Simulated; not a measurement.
# Sn3GeO8: from a guess to a relaxed structure

Where does this trial cell of Sn3GeO8 go when cell and atoms are let free?

Method: DFT PBE, scalar-relativistic, plane waves, PAW.

1 further run of the same task is left out (it didn't finish).

**1. The system as given**

Symmetry: R-3, No. 148, trigonal system. Conventional cell: a = 7.925 Å, b = 7.925 Å, c = 9.707 Å, α = 90.00°, β = 90.00°, γ = 120.00°. Around Sn (site symmetry -1) lie 6 O at 2.29 Å. Ge (site symmetry -3) has 6 O at 2.29 Å as nearest neighbours. O (site symmetry 3) is surrounded by 3 Sn at 2.29 Å. Around O (site symmetry 1) lie 2 Sn at 2.29 Å and 1 Ge at 2.29 Å.

Coordinates:

```
Sn Ge O
1.0
     3.96270    2.28787    3.23553
    -3.96270    2.28787    3.23553
     0.00000   -4.57573    3.23553
Sn Ge O
3 1 8
Direct
  0.50000 0.00000 0.50000
  0.50000 0.50000 0.00000
  0.00000 0.50000 0.50000
  0.00000 0.00000 0.00000
  0.34170 0.34170 0.34170
  0.15830 0.65830 0.84170
  0.84170 0.15830 0.65830
  0.65830 0.84170 0.15830
  0.65830 0.65830 0.65830
  0.84170 0.34170 0.15830
  0.15830 0.84170 0.34170
  0.34170 0.15830 0.84170
```

The start is an ordering of an alloy on its end members' structure types: elements ordered on the sites of the GeO2 type, Sn/Ge on Ge (R-3, No. 148).

**2. The guess as it stands, on a coarse mesh**

Contents of input.yaml:

```yaml
crystal:
  lattice:
    - [3.96270157, 2.28786682, 3.23553228]
    - [-3.96270157, 2.28786682, 3.23553228]
    - [0.0, -4.57573364, 3.23553228]
  atoms:
    - { symbol: Sn, position: [0.5, 0.0, 0.5] }
    - { symbol: Sn, position: [0.5, 0.5, 0.0] }
    - { symbol: Sn, position: [0.0, 0.5, 0.5] }
    - { symbol: Ge, position: [0.0, 0.0, 0.0] }
    - { symbol: O, position: [0.34169999, 0.34169999, 0.34169999] }
    - { symbol: O, position: [0.15830001, 0.65830001, 0.84169999] }
    - { symbol: O, position: [0.84169999, 0.15830001, 0.65830001] }
    - { symbol: O, position: [0.65830001, 0.84169999, 0.15830001] }
    - { symbol: O, position: [0.65830001, 0.65830001, 0.65830001] }
    - { symbol: O, position: [0.84169999, 0.34169999, 0.15830001] }
    - { symbol: O, position: [0.15830001, 0.84169999, 0.34169999] }
    - { symbol: O, position: [0.34169999, 0.15830001, 0.84169999] }
basis:
  ecutwfc: 420
kpoints:
  mp_grid: { grid: [4, 4, 4] }
hamiltonian:
  xc: pbe
scf:
  occupations: { method: gaussian, width: 0.1 }
  lower_state_search: "off"
output:
  forces: true
  stress: true
  eigenvalues: true
```

Launch:

```bash
> dft run input.yaml --threads 1 --pin off --max-ram 2560MiB --backend cpu --events-out ev --progress --plain --runs-dir out
```

Output, cut to the lines that bear on the results:

```text
[...]
SCF converged after 7 iterations
Free energy (F): -26899.266689 eV
[...]
E sigma→0 (E₀):  -26899.264079 eV
Entropy (-TS):   -0.005219 eV (-0.435 meV/atom)
Fermi energy:    6.148552 eV
[...]
--- Forces (eV/Å), atoms counted from 1 ---
  atom   1  Sn     0.00000000    -0.00000000    -0.00000000
  atom   2  Sn    -0.00000000    -0.00000000     0.00000000
  atom   3  Sn     0.00000000     0.00000000     0.00000000
  atom   4  Ge     0.00000000     0.00000000     0.00000000
  atom   5  O      0.00000000    -0.00000000    -0.09882144
  atom   6  O     -0.36040757     0.14870504     0.22812304
  atom   7  O      0.05142145    -0.38647463     0.22812304
  atom   8  O      0.30898612     0.23776959     0.22812304
[...]
--- Stress (GPa, compression-positive) ---
      -28.006218       0.000001       0.000000
       -0.000001     -28.006218      -0.000000
        0.000000       0.000000     -25.737779
  P = ⅓ Tr σ = -27.2501 GPa (-272.501 kbar)
--- Band table (eV; the first three rows and the last of 14) ---
[...]
```

Run time: 12 s. Hardware: 1 thread of Intel Xeon at 2.70GHz, shared host; peak memory 0.51 GiB.

Read-out: pressure -27.3 GPa, largest force 0.45 eV/Å, gap on this mesh none (metal). A guess like this is first relaxed loosely on the coarse mesh.

[end of part 1 of 3]
